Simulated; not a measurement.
# C7H7NO2: the cost of one run

Method: the levels named in each step.

### Step 1. The system as given

Bond lengths (14 of 17 bonds, heavy atoms first): C1–C2 1.496 Å, C2–C3 1.393 Å, C3–C4 1.386 Å, C4–C5 1.382 Å, C5–C6 1.389 Å, C6–N7 1.441 Å, N7–O8 1.213 Å, N7–O9 1.213 Å, C2–C10 1.387 Å, C6–C10 1.388 Å, C1–H11 1.090 Å, C1–H12 1.087 Å, C1–H13 1.087 Å, C3–H14 1.080 Å. Angles (14 of 27 angles, heavy atoms first): C1–C2–C3 120.8°, C1–C2–C10 120.7°, C3–C2–C10 118.5°, C2–C3–C4 121.3°, C3–C4–C5 120.2°, C4–C5–C6 118.6°, C5–C6–N7 119.3°, C5–C6–C10 121.4°, N7–C6–C10 119.2°, C6–N7–O8 117.7°, C6–N7–O9 117.8°, O8–N7–O9 124.5°, C2–C10–C6 119.9°, C2–C1–H11 109.8°.

Structure file:

```xyz
17

C    -3.2122   -0.4864    0.1249
C    -1.8528    0.1382    0.1220
C    -1.6966    1.5078    0.3193
C    -0.4414    2.0944    0.3354
C     0.6898    1.3217    0.1547
C     0.5375   -0.0453   -0.0398
N     1.7071   -0.8665   -0.2281
O     2.7901   -0.3211   -0.1977
O     1.5406   -2.0550   -0.4046
C    -0.7176   -0.6388   -0.0573
H    -3.4764   -0.7901    1.1381
H    -3.9640    0.2187   -0.2214
H    -3.2343   -1.3704   -0.5069
H    -2.5737    2.1228    0.4596
H    -0.3468    3.1585    0.4867
H     1.6799    1.7497    0.1587
H    -0.7906   -1.7047   -0.2140
```

### Step 2. A rough first relaxation, PBE-D4/def2-SVP

This run stands in another session on the same molecule. It ended at:

```xyz
17

C    -3.2398   -0.4948    0.1294
C    -1.8720    0.1390    0.1197
C    -1.7086    1.5273    0.3176
C    -0.4359    2.1194    0.3400
C     0.7121    1.3373    0.1621
C     0.5428   -0.0380   -0.0374
N     1.7475   -0.8858   -0.2351
O     2.8435   -0.3271   -0.2040
O     1.5706   -2.0902   -0.4162
C    -0.7178   -0.6449   -0.0625
H    -3.5240   -0.8042    1.1582
H    -4.0180    0.2078   -0.2275
H    -3.2730   -1.4027   -0.5039
H    -2.6014    2.1577    0.4547
H    -0.3386    3.2045    0.4942
H     1.7262    1.7577    0.1687
H    -0.7750   -1.7296   -0.2284
```

### Step 3. Relaxation, HF/STO-3G

input.yaml

```yaml
crystal:
  periodic: [false, false, false]
  atoms:
    - { symbol: C, position_ang: [-3.23980339, -0.49484589, 0.12936435] }
    - { symbol: C, position_ang: [-1.87203207, 0.13897338, 0.119729] }
    - { symbol: C, position_ang: [-1.7086166, 1.52729285, 0.31763358] }
    - { symbol: C, position_ang: [-0.43589445, 2.11940651, 0.34003978] }
    - { symbol: C, position_ang: [0.71214993, 1.33734568, 0.16205157] }
    - { symbol: C, position_ang: [0.54276313, -0.03796409, -0.0373646] }
    - { symbol: "N", position_ang: [1.74748296, -0.88575042, -0.23509852] }
    - { symbol: O, position_ang: [2.84349775, -0.3270788, -0.20403248] }
    - { symbol: O, position_ang: [1.57062731, -2.09024429, -0.41616088] }
    - { symbol: C, position_ang: [-0.71782144, -0.64492397, -0.06254834] }
    - { symbol: H, position_ang: [-3.52397111, -0.80419392, 1.15823288] }
    - { symbol: H, position_ang: [-4.01803493, 0.2078303, -0.22745196] }
    - { symbol: H, position_ang: [-3.27300518, -1.40265273, -0.50388488] }
    - { symbol: H, position_ang: [-2.60140661, 2.15767732, 0.45468566] }
    - { symbol: H, position_ang: [-0.33857156, 3.20452383, 0.49422497] }
    - { symbol: H, position_ang: [1.72618927, 1.75766312, 0.16866134] }
    - { symbol: H, position_ang: [-0.77500299, -1.72964887, -0.22844144] }
basis:
  gaussian: { orbitals: STO-3G }
hamiltonian:
  xc: hf
relax:
  f_tol: 0.004
  max_steps: 150
```

The run is started by

```console
> dft run input.yaml --threads 4 --pin off --max-ram 10240MiB --backend cpu --events-out ev --progress --plain --runs-dir out
```

**Question.** How long does this run take on 4 threads of Intel Xeon at 2.50GHz (Skylake/Cascade Lake), shared host, and how much memory does it need?

About 29 s, with a peak of 0.15 GiB.
